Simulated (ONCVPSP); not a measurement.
# An ONCV potential for fluorine, from input to tests

Aim: build the potential from the settings below, then test how well it stands in for the atom: other configurations, scattering, ghost states and the plane-wave cutoff that it needs.

Method: ONCVPSP 4.0.1, PBE, scalar-relativistic.

## (1) The atom and the settings

Typed settings, in words:

```json
{"element": "fluorine (F, Z = 9)", "type": "optimised norm-conserving Vanderbilt (ONCV)", "frozen core": "none", "valence charge": "9", "reference configuration": "1s2 2s2 2p5", "partial waves": "1s+2s: rc 0.40 bohr, ncon 3, nbas 6, qcut 29.9 1/bohr, 2 projectors; 2p: rc 1.45 bohr, ncon 4, nbas 7, qcut 8.7 1/bohr, 2 projectors, debl 3.6 Ha; d scattering state at 0.1 Ha: rc 1.25 bohr, ncon 4, nbas 7, qcut 8.3 1/bohr, 2 projectors, debl 3.7 Ha", "local potential": "polynomial inside 0.35 bohr (lpopt 5, dvloc0 -1 Ha)", "core correction": "not asked for"}
```

An earlier all-electron run gives the scale for the radii.

All-electron outer shells of the reference configuration (PBE, scalar-relativistic, ld1.x):

| shell | level (eV) | outermost node (bohr) | outermost maximum (bohr) |
| --- | --- | --- | --- |
| 1s | -663.37 | – | 0.11 |
| 2s | -29.90 | 0.24 | 0.76 |
| 2p | -11.11 | – | 0.71 |

## (2) The generation run

File F.dat:

```
# ATOM AND REFERENCE CONFIGURATION
# atsym  z   nc   nv     iexc    psfile
  F 9.00    0    3        4      upf
#
#   n    l    f
    1    0    2.00
    2    0    2.00
    2    1    5.00
#
# PSEUDOPOTENTIAL AND OPTIMIZATION
# lmax
    2
#
#   l,   rc,      ep,       ncon, nbas, qcut
    0    0.40    0.00    3    6   29.90
    1    1.45    0.00    4    7    8.70
    2    1.25    0.10    4    7    8.30
#
# LOCAL POTENTIAL
# lloc, lpopt,  rc(5),   dvloc0
    4    5    0.35   -1.00
#
# VANDERBILT-KLEINMAN-BYLANDER PROJECTORs
# l, nproj, debl
    0    2    3.60
    1    2    3.60
    2    2    3.70
#
# MODEL CORE CHARGE
# icmod, fcfact, rcfact
    0    0.00    0.00
#
# LOG DERIVATIVE ANALYSIS
# epsh1, epsh2, depsh
  -12.00    5.00    0.04
#
# OUTPUT GRID
# rlmax, drl
    6.00    0.01
#
# TEST CONFIGURATIONS
# ncnf
    4
# nvcnf
#   n    l    f
    3
    1    0    2.00
    2    0    2.00
    2    1    4.00
#
    3
    1    0    2.00
    2    0    2.00
    2    1    3.00
#
    3
    1    0    2.00
    2    0    2.00
    2    1    2.00
#
    3
    1    0    2.00
    2    0    2.00
    2    1    1.00
#
```

Started as:

```console
oncvpsp.x < F.dat > F.out
```

Output in F.out (without the consistency checks and plot data):

```text
ONCVPSP  (Optimized Norm-Conservinng Vanderbilt PSeudopotential)
scalar-relativistic version 4.0.1

#   n    l    f        energy (Ha)
    1    0    2.00    -2.4378532E+01
    2    0    2.00    -1.0987895E+00
    2    1    5.00    -4.0834358E-01

Reference configufation results
  iterations    20
  all-electron total energy (Ha)   -9.97443626D+01

Begin loop to  construct optimized pseudo wave functions
and semi-local pseudopoentials for all angular momenta

Calculating optimized projector #   1

 for l=   0

    Fraction of norm inside rc  0.963349
    Optimizing pswf for qcut=  29.94 a_B^-1,  ecut= 448.17 Ha
    Residual kinetic energy error=  3.04D-05 Ha

    Energy error per electron        Cutoff
         Ha          eV             Ha
         0.01000     0.27211      315.54
         0.00100     0.02721      371.87
         0.00010     0.00272      416.61
         0.00001     0.00027      745.73

Calculating optimized projector #   2

 for l=   0

    Fraction of norm inside rc  0.044176
    Optimizing pswf for qcut=  29.94 a_B^-1,  ecut= 448.17 Ha
    Residual kinetic energy error=  1.45D-05 Ha

    Energy error per electron        Cutoff
         Ha          eV             Ha
         0.01000     0.27211      270.83
         0.00100     0.02721      345.94
         0.00010     0.00272      403.73
         0.00001     0.00027      464.75

   Wellstate for l =  1  n =  5
     eigenvalue =   3.1917
     asymptotic potential =   3.6917
     half-point radius =  3.7298

Calculating optimized projector #   1

 for l=   1

    Fraction of norm inside rc  0.767936
    Optimizing pswf for qcut=   8.71 a_B^-1,  ecut=  37.89 Ha
    Residual kinetic energy error=  2.64D-05 Ha

    Energy error per electron        Cutoff
         Ha          eV             Ha
         0.01000     0.27211       24.48
         0.00100     0.02721       30.44
         0.00010     0.00272       35.01
         0.00001     0.00027       58.15

Calculating optimized projector #   2

 for l=   1

    Fraction of norm inside rc  0.094724
    Optimizing pswf for qcut=   8.71 a_B^-1,  ecut=  37.89 Ha
    Residual kinetic energy error=  2.09D-04 Ha

    Energy error per electron        Cutoff
         Ha          eV             Ha
         0.01000     0.27211       25.97
         0.00100     0.02721       33.34
         0.00010     0.00272       46.59
         0.00001     0.00027       91.34

   Wellstate for l =  2  n =  3
     eigenvalue =   0.1000
     asymptotic potential =   0.6000
     half-point radius = 21.4431

   Wellstate for l =  2  n =  4
     eigenvalue =   3.8000
     asymptotic potential =   4.3000
     half-point radius =  2.3603

Calculating optimized projector #   1

 for l=   2

    Fraction of norm inside rc  0.000059
    Optimizing pswf for qcut=   8.30 a_B^-1,  ecut=  34.46 Ha
    Residual kinetic energy error=  7.98D-09 Ha

    Energy error per electron        Cutoff
         Ha          eV             Ha
         0.01000     0.27211        0.18
         0.00100     0.02721        0.43
         0.00010     0.00272        1.39
         0.00001     0.00027        6.15

Calculating optimized projector #   2

 for l=   2

    Fraction of norm inside rc  0.218155
    Optimizing pswf for qcut=   8.30 a_B^-1,  ecut=  34.46 Ha
    Residual kinetic energy error=  3.95D-04 Ha

    Energy error per electron        Cutoff
         Ha          eV             Ha
         0.01000     0.27211       21.63
         0.00100     0.02721       31.06
         0.00010     0.00272       40.49
         0.00001     0.00027      107.08

Construct Vanderbilt / Kleinmman-Bylander projectors

B matrix Hermiticity error, ll=   0
   1   2    6.0779E-03

  Orthonormal projector coefficients -5.2367E+01 -1.4302E+01

B matrix Hermiticity error, ll=   1
   1   2    1.2863E-04

  Orthonormal projector coefficients -1.7763E+01 -2.3132E+00

B matrix Hermiticity error, ll=   2
   1   2    2.2350E-06

  Orthonormal projector coefficients -3.5149E+01 -2.8281E+00

Pseudoatom total energy  -97.401644

Diagnostic tests using Vanderbilt-Kleinman-Bylander pseudopotentials
  1 or more projectors used as specified by nproj input data

   l    rcore       rmatch      e in        delta e   norm test  slope test

   0   0.4015457   0.4137375 -24.3785320  -0.0000311   1.0006743   1.0005433
   0   0.4015457   0.4137375  -1.0987895   0.0001228   1.0001384   1.0001341

   1   1.4531180   1.4972378  -0.4083436  -0.0000030   1.0000588   1.0000676
   1   1.4531180   1.4972378   3.1916564   0.0000543   1.0002024   1.0002024

   2   1.2512710   1.2892623   0.1000000   0.0000476   0.9997671   0.9997671
   2   1.2512710   1.2892623   3.8000000   0.0000856   0.9998562   0.9998562

 Testing for bound ghosts
   n   l    E NL Schr. Eq   E Basis Diag.   E Cutoff

   1   0      -24.378563      -24.378396    792.29
   2   0       -1.098667        0.654706    792.29

   2   1       -0.408347       -0.405798    105.22

       2                       -0.771080    162.36  WARNING - GHOST(-)

 Testing for highly-localized positive-energy ghosts
       l    <radius>/rc     E Basis Diag.   E Cutoff

       1        0.858770        5.479950    105.22  WARNING - GHOST(+)

Test configuration 0

   n   l     f        eae           eps        diff
   1   0  2.0000  -24.37853201  -24.37856307   -3.11D-05
   2   0  2.0000   -1.09878951   -1.09866670    1.23D-04
   2   1  5.0000   -0.40834358   -0.40834657   -2.99D-06

    Total energies and differences
      AE_ref= -9.97443626D+01  AE_tst= -9.97443626D+01  dif=  0.00D+00
      PS_ref= -9.74016442D+01  PS_tst= -9.74016442D+01  dif=  2.84D-13
      PSP excitation error= -2.84D-13

Test configuration 1

   n   l     f        eae           eps        diff
   1   0  2.0000  -25.14104769  -25.12210417    1.89D-02
   2   0  2.0000   -1.74146106   -1.74112915    3.32D-04
   2   1  4.0000   -1.04032161   -1.03589163    4.43D-03

    Total energies and differences
      AE_ref= -9.97443626D+01  AE_tst= -9.90317940D+01  dif=  7.13D-01
      PS_ref= -9.74016442D+01  PS_tst= -9.66906859D+01  dif=  7.11D-01
      PSP excitation error=  1.61D-03

Test configuration 2

   n   l     f        eae           eps        diff
   1   0  2.0000  -26.10145694  -26.03809777    6.34D-02
   2   0  2.0000   -2.49865894   -2.49394906    4.71D-03
   2   1  3.0000   -1.80083139   -1.78221760    1.86D-02

    Total energies and differences
      AE_ref= -9.97443626D+01  AE_tst= -9.76211871D+01  dif=  2.12D+00
      PS_ref= -9.74016442D+01  PS_tst= -9.52904517D+01  dif=  2.11D+00
      PSP excitation error=  1.20D-02

Test configuration 3

   n   l     f        eae           eps        diff
   1   0  2.0000  -27.24451375  -27.10177571    1.43D-01
   2   0  2.0000   -3.35182559   -3.33430465    1.75D-02
   2   1  2.0000   -2.67390524   -2.62462128    4.93D-02

    Total energies and differences
      AE_ref= -9.97443626D+01  AE_tst= -9.53928083D+01  dif=  4.35D+00
      PS_ref= -9.74016442D+01  PS_tst= -9.30942709D+01  dif=  4.31D+00
      PSP excitation error=  4.42D-02

Test configuration 4

   n   l     f        eae           eps        diff
   1   0  2.0000  -28.56075320  -28.29726256    2.63D-01
   2   0  2.0000   -4.28883443   -4.24546713    4.34D-02
   2   1  1.0000   -3.64869436   -3.54553196    1.03D-01

    Total energies and differences
      AE_ref= -9.97443626D+01  AE_tst= -9.22396581D+01  dif=  7.50D+00
      PS_ref= -9.74016442D+01  PS_tst= -9.00150507D+01  dif=  7.39D+00
      PSP excitation error=  1.18D-01
```

It took 2.6 s on 1 thread, shared host.

Partial waves on a coarse radial grid (AE all-electron, PS pseudo):

```csv
r (bohr),2p AE,2p PS,1s AE,1s PS
0.072,0.0809,0.0273,1.9581,1.6166
0.145,0.2431,0.1070,2.0812,2.2179
0.217,0.4127,0.2267,1.6787,1.8604
0.290,0.5650,0.3745,1.2110,1.2606
0.362,0.6861,0.5292,0.8294,0.8307
0.435,0.7788,0.6778,0.5468,0.5464
0.507,0.8426,0.8026,0.3546,0.3544
0.580,0.8826,0.8975,0.2253,0.2251
0.652,0.9020,0.9559,0.1424,0.1423
0.725,0.9056,0.9806,0.0887,0.0886
0.798,0.8968,0.9757,0.0548,0.0548
0.870,0.8790,0.9490,0.0340,0.0339
0.942,0.8547,0.9088,0.0210,0.0209
1.015,0.8254,0.8616,0.0128,0.0128
1.088,0.7930,0.8137,0.0078,0.0078
1.160,0.7592,0.7690,0.0048,0.0048
1.232,0.7246,0.7280,0.0029,0.0029
1.305,0.6891,0.6899,0.0018,0.0018
1.378,0.6540,0.6540,0.0011,0.0011
1.450,0.6200,0.6199,0.0007,0.0007
1.522,0.5868,0.5868,0.0004,0.0004
1.595,0.5544,0.5543,0.0002,0.0002
1.668,0.5231,0.5231,0.0001,0.0001
1.740,0.4936,0.4935,0.0001,0.0001
1.812,0.4654,0.4653,0.0001,0.0001
1.885,0.4381,0.4381,0.0000,0.0000
```

## (3) The configuration tests of the same run

Energies count from the reference configuration 1s2 2s2 2p5; the error is all-electron less pseudo.

| valence configuration | charge | ΔE all-electron (eV) | error AE − PS (meV) |
| --- | --- | --- | --- |
| 1s2 2s2 2p4 | +1 | 19.390 | +44 |
| 1s2 2s2 2p3 | +2 | 57.775 | +327 |
| 1s2 2s2 2p2 | +3 | 118.412 | +1203 |
| 1s2 2s2 2p1 | +4 | 204.210 | +3211 |

## (4) Logarithmic derivatives

Taken from the files of the generation run. The phase is arctan(r·R′/R) of the radial function R, unwrapped, with energies in Ha. A pole is an energy at which the radial function vanishes at the test radius. The pseudo phase is shifted by a multiple of π to meet the all-electron one at the reference energy. Levels narrower than the energy grid can be missing from the poles. The last column is the largest difference on the grid between −0.5 and +0.5 Ha.

| channel | radius (bohr) | reference (Ha) | poles AE | poles PS | window around the reference with phases within 0.05 rad (Ha) | largest difference near zero (rad) |
| --- | --- | --- | --- | --- | --- | --- |
| s | 0.41 | -1.10 | none | none | the whole range | 0.000 |
| p | 1.47 | -0.41 | 0.27 | 0.27 | the whole range | 0.003 |
| d | 1.27 | 0.10 | none | -0.77 | above -0.8 | 0.000 |

Phases (rad) along the scan:

```csv
E (Ha),p AE,p PS,s AE,s PS
-11.96,1.408,1.408,1.187,1.187
-11.08,1.401,1.400,1.161,1.161
-10.20,1.392,1.391,1.134,1.134
-9.32,1.382,1.381,1.107,1.107
-8.44,1.370,1.369,1.079,1.079
-7.56,1.356,1.355,1.050,1.050
-6.68,1.338,1.337,1.019,1.019
-5.80,1.315,1.314,0.987,0.987
-4.92,1.285,1.284,0.953,0.953
-4.04,1.242,1.240,0.916,0.916
-3.16,1.173,1.170,0.877,0.877
-2.28,1.036,1.032,0.835,0.835
-1.40,0.605,0.597,0.790,0.790
-0.52,-0.989,-0.989,0.741,0.741
0.36,-1.604,-1.606,0.688,0.688
1.24,-1.888,-1.895,0.630,0.630
2.12,-2.369,-2.382,0.567,0.567
3.00,-3.593,-3.594,0.499,0.500
3.88,-4.261,-4.269,0.426,0.426
4.76,-4.479,-4.512,0.347,0.348
```

## (5) Plane-wave cutoff and ghosts

Read off the output, the cutoffs (Ha) at which the residual kinetic energy of the hardest occupied pseudo-wave falls to 1 and 0.1 mHa per electron: 372 Ha and 417 Ha.

The program's own ghost test: GHOST(-) flagged for d at -21.0 eV; GHOST(+) flagged for p at 149.1 eV.

Cutoff (Ha) at which the first wave of each channel reaches a given error (Ha per electron):

```csv
error,s,p,d
1.0e-02,315.5,24.5,0.2
3.2e-03,346.1,27.7,0.3
1.0e-03,371.9,30.4,0.4
3.2e-04,395.0,32.8,0.7
1.0e-04,416.6,35.0,1.4
3.2e-05,447.7,38.3,3.3
1.0e-05,745.7,58.2,6.1
```

## (6) Summary of results

```
                                                quantity                       value
  cutoffs for 1 and 0.1 mHa per electron, occupied waves           372 Ha and 417 Ha
                                            bound ghosts              d at -20.98 eV
                                          GHOST(+) flags                 p at 149 eV
                            largest test error (AE − PS)  +3211 meV, for 1s2 2s2 2p1
largest phase difference near zero energy, channels read                   0.003 rad
```

What this shows: It has a bound ghost (d), a state that the atom doesn't have, and that rules the file out. By total energies transferability is poor: the largest error is 3211 meV on 204.2 eV, for 1s2 2s2 2p1. That test lies far up in energy; among those under 40 eV, nearer to bonding, the largest error is 44 meV. By its cutoff, 372 Ha for the looser tolerance, it is very hard. Near zero energy the phases of the channels with partial waves agree within 0.003 rad. The pseudo curves have a pole with no partner nearby in the atom's: d at -0.77 Ha. The program also flags highly localised states, GHOST(+) (p). All of this concerns the isolated atom, not yet a solid.
